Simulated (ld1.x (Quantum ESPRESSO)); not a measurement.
# Nb: generating and testing a PAW potential

Aim: build the potential from the settings below, then test how well it stands in for the atom: other configurations, scattering, ghost states and the plane-wave cutoff that it needs.

Program: ld1.x (Quantum ESPRESSO) 7.5. Reference atom: PBEsol, scalar-relativistic, spherical and spin-unpolarised. All values are calculated.

## (1) Settings

Typed settings, in words:

```
element                 : niobium (Nb, Z = 41)
type                    : PAW
frozen core             : [Kr]
valence charge          : 5
reference configuration : 4d4 5s1 5p0
partial waves           : 5s (bound): rcut 2.70, rcutus 3.05 bohr; 5s channel at 2.6 Ry: rcut 2.70, rcutus 3.05 bohr; 5p (bound, empty): rcut 3.50, rcutus 4.60 bohr; 5p channel at 1.3 Ry: rcut 3.50, rcutus 4.60 bohr; 4d (bound): rcut 1.65, rcutus 2.00 bohr; 4d channel at 1.25 Ry: rcut 1.65, rcutus 2.00 bohr
local potential         : all-electron potential smoothed inside 1.50 bohr (lloc = -1)
core correction         : a·sin(br)/r model core inside 1.85 bohr
augmentation charge     : BESSEL, radius 1.90 bohr
```

The outer shells as boxes (Hund's rule for the drawing; the calculation is spin-unpolarised):

```
[Kr] core
4d [↑ ][↑ ][↑ ][↑ ][  ]
5s [↑ ]
5p [  ][  ][  ]
```

An earlier all-electron run gives the scale for the radii.

All-electron outer shells of the reference configuration (PBEsol, scalar-relativistic, ld1.x):

```csv
shell,level (eV),outermost node (bohr),outermost maximum (bohr)
4s,-58.35,0.53,1.04
4p,-34.49,0.54,1.12
5s,-4.01,1.41,3.08
4d,-3.06,0.55,1.51
5p,-1.09,1.63,4.21
```

## (2) Generating the potential

File Nb.in:

```
 &input
   title='Nb', zed=41., rel=1, dft='PBESOL', iswitch=3,
   config='[Kr] 4d4 5s1 5p0',
   nld=3, rlderiv=5.00, eminld=-2.0, emaxld=5.0, deld=0.02
 /
 &inputp
   pseudotype=3, lpaw=.true., tm=.true., lloc=-1, rcloc=1.50,
   nlcc=.true., rcore=1.85,
   which_augfun='BESSEL', rmatch_augfun=1.90,
   file_pseudopw='Nb.UPF', file_wfcaegen='ae.wfc', file_wfcncgen='nc.wfc', file_beta='beta', file_chi='chi', file_wfcusgen='us.wfc'
 /
6
5S  1  0   1.00   0.00  2.70  3.05  0.0
5S  1  0   0.00   2.60  2.70  3.05  0.0
5P  2  1   0.00   0.00  3.50  4.60  0.0
5P  2  1   0.00   1.30  3.50  4.60  0.0
4D  3  2   4.00   0.00  1.65  2.00  0.0
4D  3  2   0.00   1.25  1.65  2.00  0.0
 &test
   configts(1)='4d4 5s1 5p0'
 /
```

The run is started by

```sh
$ ld1.x < Nb.in > Nb.out
```

What the program wrote to Nb.out (without the banner and most projector matrices):

```text
     Program LD1 v.7.5
     --------------------------- All-electron run ----------------------------

     Nb
     scalar relativistic calculation

     atomic number is 41.00
     dft =PBESOL   lsd =0 sic =0 latt =0  beta=0.20 tr2=1.0E-14
     Exchange-correlation= PBESOL
                           (   1   4  10   8   0   0   0)
     mesh =1227 r(mesh) = 100.62774 a.u. xmin = -7.00 dx = 0.01250
     1 Ry =  13.60569312 eV, c = 137.03599908

     n l     nl                  e(Ry)          e(Ha)          e(eV)
     1 0     1S 1( 2.00)     -1381.5176      -690.7588    -18796.5052
     2 0     2S 1( 2.00)      -193.2514       -96.6257     -2629.3197
     2 1     2P 1( 6.00)      -172.5933       -86.2966     -2348.2512
     3 0     3S 1( 2.00)       -32.2234       -16.1117      -438.4211
     3 1     3P 1( 6.00)       -25.4721       -12.7361      -346.5662
     4 0     4S 1( 2.00)        -4.2887        -2.1444       -58.3508
     4 1     4P 1( 6.00)        -2.5351        -1.2676       -34.4920
     3 2     3D 1(10.00)       -14.4272        -7.2136      -196.2919
     4 2     4D 1( 4.00)        -0.2246        -0.1123        -3.0555
     5 0     5S 1( 1.00)        -0.2950        -0.1475        -4.0131
     5 1     5P 1( 0.00)        -0.0798        -0.0399        -1.0851

     final scf error:  8.3E-15 reached in  32 iterations

     Etot =   -7634.997112 Ry,   -3817.498556 Ha, -103879.427706 eV

     Ekin =    7860.604596 Ry,    3930.302298 Ha,  106948.973888 eV
     Encl =  -18398.963081 Ry,   -9199.481541 Ha, -250330.645463 eV
     Eh   =    3136.410774 Ry,    1568.205387 Ha,   42673.042504 eV
     Exc  =    -233.049401 Ry,    -116.524701 Ha,   -3170.798635 eV

     normalization and overlap integrals

     s(1S/1S) =  1.000000  <r> =   0.0361  <r2> =    0.0018  r(max) =   0.0235
     s(2S/2S) =  1.000000  <r> =   0.1581  <r2> =    0.0295  r(max) =   0.1335
     s(2P/2P) =  1.000000  <r> =   0.1378  <r2> =    0.0232  r(max) =   0.1066
     s(3S/3S) =  1.000000  <r> =   0.4436  <r2> =    0.2255  r(max) =   0.3961
     s(3P/3P) =  1.000000  <r> =   0.4461  <r2> =    0.2318  r(max) =   0.3912
     s(4S/4S) =  1.000000  <r> =   1.1589  <r2> =    1.5243  r(max) =   1.0371
     s(4P/4P) =  1.000000  <r> =   1.3033  <r2> =    1.9530  r(max) =   1.1179
     s(3D/3D) =  1.000000  <r> =   0.4331  <r2> =    0.2263  r(max) =   0.3325
     s(4D/4D) =  1.000000  <r> =   2.2144  <r2> =    6.2572  r(max) =   1.5090
     s(5S/5S) =  1.000000  <r> =   3.7020  <r2> =   15.7516  r(max) =   3.0769
     s(5P/5P) =  1.000000  <r> =   5.3977  <r2> =   34.4369  r(max) =   4.2056

     ------------------------ End of All-electron run ------------------------

     --------------------- Generating PAW atomic setup --------------------

      Generating local potential from pseudized AE potential:
      Matching radius rcloc =   1.5000

      Local pseudo, rcloc= 1.509 Estimated cut-off energy=    10.96 Ry

      Computing core charge for nlcc:

       r > 1.87 : true rho core
       r < 1.87 : rho core = a sin(br)/r    a=   2.76  b=   1.44

      Integrated core pseudo-charge :   4.65
      Wfc-us  5S rcutus= 3.039  Estimated cut-off energy=     4.79 Ry
      Wfc-us  5S rcutus= 3.039  Estimated cut-off energy=    10.70 Ry
      Wfc-us  5P rcutus= 4.648  Estimated cut-off energy=     3.52 Ry
      Wfc-us  5P rcutus= 4.648  Estimated cut-off energy=     7.72 Ry
      Wfc-us  4D rcutus= 1.987  Estimated cut-off energy=    28.76 Ry
      Wfc-us  4D rcutus= 1.987  Estimated cut-off energy=    37.20 Ry

     Required augmentation: BESSEL   radius:    1.900000
     Suggested rho cutoff for augmentation:  27.12 Ry

     Estimated PAW energy = -238.256343 Ryd

     The PAW screened D coefficients
     0.74118     0.65523     0.00000     0.00000     0.00000     0.00000
     0.65523     0.80731     0.00000     0.00000     0.00000     0.00000
     0.00000     0.00000     0.20134     0.27136     0.00000     0.00000
     0.00000     0.00000     0.27136     0.45681     0.00000     0.00000
     0.00000     0.00000     0.00000     0.00000     0.05032     0.07862
     0.00000     0.00000     0.00000     0.00000     0.07862     0.10968

     The PAW descreened D coefficients (US)
    -0.06589     0.08070     0.00000     0.00000     0.00000     0.00000
     0.08070     0.61755     0.00000     0.00000     0.00000     0.00000
     0.00000     0.00000    -0.54489    -0.40333     0.00000     0.00000
     0.00000     0.00000    -0.40333    -0.39860     0.00000     0.00000
     0.00000     0.00000     0.00000     0.00000     0.76735     0.76167
     0.00000     0.00000     0.00000     0.00000     0.76167     0.75152

     ------------------- End of pseudopotential generation -------------------

     [... the all-electron block is printed once more ...]


     Computing logarithmic derivative in   4.97884
     Computing logarithmic derivative in   4.97884
     Computing the partial wave expansion
     R is outside the sphere for l=    0 j= 0.00
     R is outside the sphere for l=    0 j= 0.00
     R is outside the sphere for l=    1 j= 0.00
     R is outside the sphere for l=    1 j= 0.00
     R is outside the sphere for l=    2 j= 0.00
     R is outside the sphere for l=    2 j= 0.00

     ---------------------- Testing the pseudopotential ----------------------

     Nb
     scalar relativistic calculation

     atomic number is 41.00   valence charge is  5.00
     dft = SLA  PW   PSX  PSC   lsd =0 sic =0 latt =0  beta=0.20 tr2=1.0E-14
     mesh =1227 r(mesh) = 100.62774 xmin = -7.00 dx = 0.01250

     n l     nl             e AE (Ry)        e PS (Ry)    De AE-PS (Ry)
     3 2     4D   1( 4.00)       -0.22458       -0.22458        0.00000
     1 0     5S   1( 1.00)       -0.29496       -0.29496        0.00000
     2 1     5P   1( 0.00)       -0.07976       -0.07976        0.00000

     eps = 7.4E-16  iter =  3

     Etot =   -7634.997112 Ry,   -3817.498556 Ha, -103879.427706 eV
     Etotps =  -238.256345 Ry,    -119.128173 Ha,   -3241.642716 eV

     Ekin =      27.976244 Ry,      13.988122 Ha,     380.636197 eV
     Encl =     -42.427111 Ry,     -21.213556 Ha,    -577.250255 eV
     Ehrt =       9.243921 Ry,       4.621961 Ha,     125.769956 eV
     Ecxc =    -233.049400 Ry,    -116.524700 Ha,   -3170.798614 eV
     (Ecc =      -3.934147 Ry,      -1.967074 Ha,     -53.526799 eV)

     ---------------------- End of pseudopotential test ----------------------
```

It took 2.3 s on 1 thread, shared host. This counts the later configuration tests of the new file too.

Partial waves on a coarse radial grid (AE all-electron, PS pseudo):

```
r (bohr)    5s AE   5s PS
   0.230   0.0846  0.0457
   0.460   0.0700  0.0926
   0.690  -0.1877  0.1417
   0.920  -0.2641  0.1934
   1.150  -0.1768  0.2477
   1.380  -0.0188  0.3037
   1.610   0.1468  0.3600
   1.840   0.2902  0.4146
   2.070   0.4020  0.4651
   2.300   0.4826  0.5089
   2.530   0.5357  0.5437
   2.760   0.5662  0.5674
   2.990   0.5787  0.5787
   3.220   0.5772  0.5772
   3.450   0.5652  0.5652
   3.680   0.5452  0.5452
   3.910   0.5198  0.5198
   4.140   0.4906  0.4906
   4.370   0.4593  0.4593
   4.600   0.4269  0.4269
   4.830   0.3944  0.3944
   5.060   0.3626  0.3626
   5.290   0.3320  0.3320
   5.520   0.3028  0.3028
   5.750   0.2754  0.2754
   5.980   0.2498  0.2498
```

## (3) Testing the new file in other configurations

File Nb.test.in:

```
 &input
   title='Nb', zed=41., rel=1, dft='PBESOL', iswitch=2,
   config='[Kr] 4d4 5s1 5p0'
 /
 &test
   file_pseudo='Nb.UPF', nconf=8,
   configts(1)='4d4 5s1 5p0',
   configts(2)='4d4 5s0 5p0',
   configts(3)='4d3 5s0 5p0',
   configts(4)='4d2 5s0 5p0',
   configts(5)='4d5 5s0 5p0',
   configts(6)='4d3 5s1 5p0',
   configts(7)='4d4 5s0.5 5p0',
   configts(8)='4d1 5s0 5p0'
 /
```

The run is started by

```sh
$ ld1.x < Nb.test.in > Nb.test.out
```

Nb.test.out, the pseudopotential blocks, each with the warnings that came before it:

```text
     ---------------------- Testing the pseudopotential ----------------------

     Nb
     scalar relativistic calculation

     atomic number is 41.00   valence charge is  5.00
     dft =SLA  PW   PSX  PSC   lsd =0 sic =0 latt =0  beta=0.20 tr2=1.0E-14
     mesh =1227 r(mesh) = 100.62774 xmin = -7.00 dx = 0.01250

     n l     nl             e AE (Ry)        e PS (Ry)    De AE-PS (Ry)
     3 2     4D   1( 4.00)       -0.22458       -0.22458        0.00000
     1 0     5S   1( 1.00)       -0.29496       -0.29496        0.00000
     2 1     5P   1( 0.00)       -0.07976       -0.07976        0.00000

     eps = 7.3E-16  iter =  3

     Etot =   -7634.997112 Ry,   -3817.498556 Ha, -103879.427706 eV
     Etotps =  -238.256345 Ry,    -119.128173 Ha,   -3241.642716 eV

     Ekin =      27.976244 Ry,      13.988122 Ha,     380.636197 eV
     Encl =     -42.427111 Ry,     -21.213556 Ha,    -577.250256 eV
     Ehrt =       9.243921 Ry,       4.621961 Ha,     125.769956 eV
     Ecxc =    -233.049400 Ry,    -116.524700 Ha,   -3170.798614 eV
     (Ecc =      -3.934147 Ry,      -1.967074 Ha,     -53.526799 eV)

     ---------------------- End of pseudopotential test ----------------------

     ---------------------- Testing the pseudopotential ----------------------

     Nb
     [...]
     n l     nl             e AE (Ry)        e PS (Ry)    De AE-PS (Ry)
     3 2     4D   1( 4.00)       -0.68389       -0.68334       -0.00055
     1 0     5S   1( 0.00)       -0.69013       -0.69037        0.00024
     2 1     5P   1( 0.00)       -0.41601       -0.41408       -0.00193

     eps = 1.2E-15  iter =  7

     Etot =   -7634.508194 Ry,   -3817.254097 Ha, -103872.775634 eV
     Etotps =  -237.767151 Ry,    -118.883575 Ha,   -3234.986891 eV
     dEtot_ae =       0.488918 Ry
     dEtot_ps =       0.489194 Ry,   Delta E=      -0.000276 Ry

     [...]
     ---------------------- End of pseudopotential test ----------------------

     ---------------------- Testing the pseudopotential ----------------------

     Nb
     [...]
     n l     nl             e AE (Ry)        e PS (Ry)    De AE-PS (Ry)
     3 2     4D   1( 3.00)       -1.40228       -1.41810        0.01582  !
     1 0     5S   1( 0.00)       -1.23580       -1.24077        0.00497
     2 1     5P   1( 0.00)       -0.88659       -0.88881        0.00222

     eps = 8.9E-16  iter =  7

     Etot =   -7633.477140 Ry,   -3816.738570 Ha, -103858.747435 eV
     Etotps =  -236.730429 Ry,    -118.365215 Ha,   -3220.881575 eV
     dEtot_ae =       1.519972 Ry
     dEtot_ps =       1.525916 Ry,   Delta E=      -0.005944 Ry

     [...]
     ---------------------- End of pseudopotential test ----------------------

     ---------------------- Testing the pseudopotential ----------------------

     Nb
     [...]
     n l     nl             e AE (Ry)        e PS (Ry)    De AE-PS (Ry)
     3 2     4D   1( 2.00)       -2.24627       -2.30474        0.05847  !
     1 0     5S   1( 0.00)       -1.86517       -1.88839        0.02322  !
     2 1     5P   1( 0.00)       -1.44550       -1.46870        0.02320  !

     eps = 5.8E-17  iter =  7

     Etot =   -7631.661960 Ry,   -3815.830980 Ha, -103834.050648 eV
     Etotps =  -234.880426 Ry,    -117.440213 Ha,   -3195.710996 eV
     dEtot_ae =       3.335152 Ry
     dEtot_ps =       3.375919 Ry,   Delta E=      -0.040767 Ry

     [...]
     ---------------------- End of pseudopotential test ----------------------

     ---------------------- Testing the pseudopotential ----------------------

     Nb
     [...]
     n l     nl             e AE (Ry)        e PS (Ry)    De AE-PS (Ry)
     3 2     4D   1( 5.00)       -0.14045       -0.14000       -0.00045
     1 0     5S   1( 0.00)       -0.25571       -0.25746        0.00175
     2 1     5P   1( 0.00)       -0.06172       -0.06225        0.00053

     eps = 9.3E-15  iter = 14

     Etot =   -7634.902775 Ry,   -3817.451387 Ha, -103878.144176 eV
     Etotps =  -238.160505 Ry,    -119.080253 Ha,   -3240.338752 eV
     dEtot_ae =       0.094338 Ry
     dEtot_ps =       0.095840 Ry,   Delta E=      -0.001502 Ry

     [...]
     ---------------------- End of pseudopotential test ----------------------

     ---------------------- Testing the pseudopotential ----------------------

     Nb
     [...]
     n l     nl             e AE (Ry)        e PS (Ry)    De AE-PS (Ry)
     3 2     4D   1( 3.00)       -0.83966       -0.84841        0.00875  !
     1 0     5S   1( 1.00)       -0.77431       -0.77548        0.00116
     2 1     5P   1( 0.00)       -0.47711       -0.47841        0.00131

     eps = 2.9E-15  iter =  9

     Etot =   -7634.479805 Ry,   -3817.239903 Ha, -103872.389382 eV
     Etotps =  -237.736026 Ry,    -118.868013 Ha,   -3234.563421 eV
     dEtot_ae =       0.517307 Ry
     dEtot_ps =       0.520319 Ry,   Delta E=      -0.003011 Ry

     [...]
     ---------------------- End of pseudopotential test ----------------------

     ---------------------- Testing the pseudopotential ----------------------

     Nb
     [...]
     n l     nl             e AE (Ry)        e PS (Ry)    De AE-PS (Ry)
     3 2     4D   1( 4.00)       -0.44451       -0.44416       -0.00036
     1 0     5S   1( 0.50)       -0.48729       -0.48745        0.00016
     2 1     5P   1( 0.00)       -0.24146       -0.24086       -0.00061

     eps = 1.9E-15  iter =  9

     Etot =   -7634.802119 Ry,   -3817.401059 Ha, -103876.774681 eV
     Etotps =  -238.061251 Ry,    -119.030625 Ha,   -3238.988321 eV
     dEtot_ae =       0.194994 Ry
     dEtot_ps =       0.195095 Ry,   Delta E=      -0.000101 Ry

     [...]
     ---------------------- End of pseudopotential test ----------------------

     Warning: n=2, l=1 expected 0 nodes, found 2
     ---------------------- Testing the pseudopotential ----------------------

     Nb
     [...]
     n l     nl             e AE (Ry)        e PS (Ry)    De AE-PS (Ry)
     3 2     4D   1( 1.00)       -3.18815       -3.31805        0.12989  !
     1 0     5S   1( 0.00)       -2.56199       -2.62056        0.05857  !
     2 1     5P   1( 0.00)       -2.07588       -2.07588        0.00000

     eps = 3.4E-15  iter =  5

     Etot =   -7628.952190 Ry,   -3814.476095 Ha, -103797.182353 eV
     Etotps =  -232.078788 Ry,    -116.039394 Ha,   -3157.592768 eV
     dEtot_ae =       6.044922 Ry
     dEtot_ps =       6.177557 Ry,   Delta E=      -0.132635 Ry

     [...]
     ---------------------- End of pseudopotential test ----------------------
```

Energies count from the reference configuration 4d4 5s1 5p0; the error is all-electron less pseudo. A star marks tests that logged a warning. The frozen-core shift comes from a second all-electron run, not shown, with the core orbitals held at their reference shape; it is that run's ΔE less the relaxed one.

```tsv
valence configuration	charge	ΔE all-electron (eV)	error AE − PS (meV)	frozen-core shift (meV)
4d4 5s0 5p0	+1	6.652	-3.8	+4.6
4d3 5s0 5p0	+2	20.680	-81	+81
4d2 5s0 5p0	+3	45.377	-555	+556
4d5 5s0 5p0	0	1.284	-20	+22
4d3 5s1 5p0	+1	7.038	-41	+42
4d4 5s0.5 5p0	+0.5	2.653	-1.4	+1.4
4d1 5s0 5p0 *	+4	82.245	-1805	+1811
```

## (4) Does it scatter like the atom?

Taken from the files of the generation run. The phase is arctan(r·u′/u) with u = r·R, unwrapped, with energies in Ry. A pole is an energy at which the radial function vanishes at the test radius. The pseudo phase is shifted by a multiple of π to meet the all-electron one at the reference energy. Levels narrower than the energy grid can be missing from the poles. The last column is the largest difference on the grid between −1 and +1 Ry.

```tsv
channel	radius (bohr)	reference (Ry)	poles AE	poles PS	window around the reference with phases within 0.05 rad (Ry)	largest difference near zero (rad)
s	4.98	-0.29	-0.10, 1.90	-0.10, 1.90, 4.86	below 3.3	0.009
p	4.98	-0.08	0.33, 2.45	0.33, 2.35, 4.74	below 2.9	0.002
d	4.98	-0.22	-0.19, 1.20, 3.54	-0.19, 1.20, 3.54	below 4.9	0.000
```

Phases (rad) along the scan:

```
E (Ry)    s AE    s PS    d AE    d PS
 -2.00   1.417   1.417   1.429   1.429
 -1.52   1.389   1.389   1.408   1.408
 -1.04   1.332   1.332   1.374   1.374
 -0.56   1.076   1.076   1.294   1.294
 -0.08  -1.586  -1.586  -1.811  -1.811
  0.40  -1.899  -1.900  -2.966  -2.966
  0.88  -3.884  -3.893  -4.576  -4.576
  1.36  -4.582  -4.582  -4.761  -4.761
  1.84  -4.703  -4.703  -4.942  -4.942
  2.32  -4.780  -4.780  -6.935  -6.937
  2.80  -4.898  -4.898  -7.716  -7.716
  3.28  -5.809  -5.845  -7.821  -7.821
  3.76  -7.631  -7.642  -7.880  -7.880
  4.24  -7.774  -7.782  -7.944  -7.945
  4.72  -7.829  -7.840  -8.108  -8.115
```

## (5) Cutoff and ghost test in a Bessel basis

This step uses the generator's waves and projectors in a separate script. Basis: spherical Bessel functions vanishing at 20 bohr, q² up to the cutoff; potential fixed at the reference.

All-electron valence levels (Ry): 5s -0.2950, 5p -0.0798, 4d -0.2246. The lowest levels of each channel (Ry) by cutoff; the last column sums, over occupied levels, occupation times the distance from the level at 400 Ry. A positive value at high cutoff is not a bound level.

```
cutoff (Ry)      s #1     s #2     p #1     p #2     d #1    f #1  Σ f·Δε (mRy)
          8   -8.3884  -0.2949  -0.0797   0.0488  -0.0299  0.1032         778.8
         12  -11.0523  -0.2950  -0.0797   0.0009  -0.1312  0.1032         373.5
         18  -11.9241  -0.2950  -2.0292  -0.0797  -0.2111  0.1032          54.2
         25  -12.1273  -0.2950  -3.0251  -0.0797  -0.2236  0.1032           4.0
         35  -12.1993  -0.2950  -3.4188  -0.0797  -0.2244  0.1032           1.0
         45  -12.2092  -0.2950  -3.4945  -0.0797  -0.2246  0.1032           0.2
        400  -12.2119  -0.2950  -3.5145  -0.0797  -0.2246  0.1032           0.0
```

The sum stays within 10 mRy from 25 Ry and within 1 mRy from 35 Ry. The sum leaves out empty levels, which can need more. Ghost test: ghost states, bound below the all-electron valence or empty levels of the same l: s at -166.2 eV, p at -47.8 eV.

## (6) Summary of results

```
                                                quantity                                                    value
               cutoffs for 10 and 1 mRy, occupied levels                                          25 Ry and 35 Ry
                                            bound ghosts                          s at -166.15 eV, p at -47.82 eV
                            largest test error (AE − PS)  -1805 meV, for 4d1 5s0 5p0 (this test logged a warning)
largest phase difference near zero energy, channels read                                                0.009 rad
         lowest eigenvalue of the overlap (Bessel basis)                                                0.228 (s)
```

In words: It has a bound ghost (s, p), a state that the atom doesn't have, and that rules the file out. The worst unpolarised test, 4d1 5s0 5p0, is off by 1805 meV on 82.2 eV; by total energies transferability rates as poor. That test lies far up in energy; among those under 40 eV, nearer to bonding, the largest error is 81 meV. Freezing the core accounts for most of it. By its cutoff, 25 Ry for the looser tolerance, it is soft on the atom at that tolerance. The slowest occupied level is 4d: taken alone it needs 25 Ry to come within 1 mRy, against 6 Ry or less for 5s. Near zero energy the phases of the channels with partial waves agree within 0.009 rad. All of this concerns the isolated atom, not yet a solid.
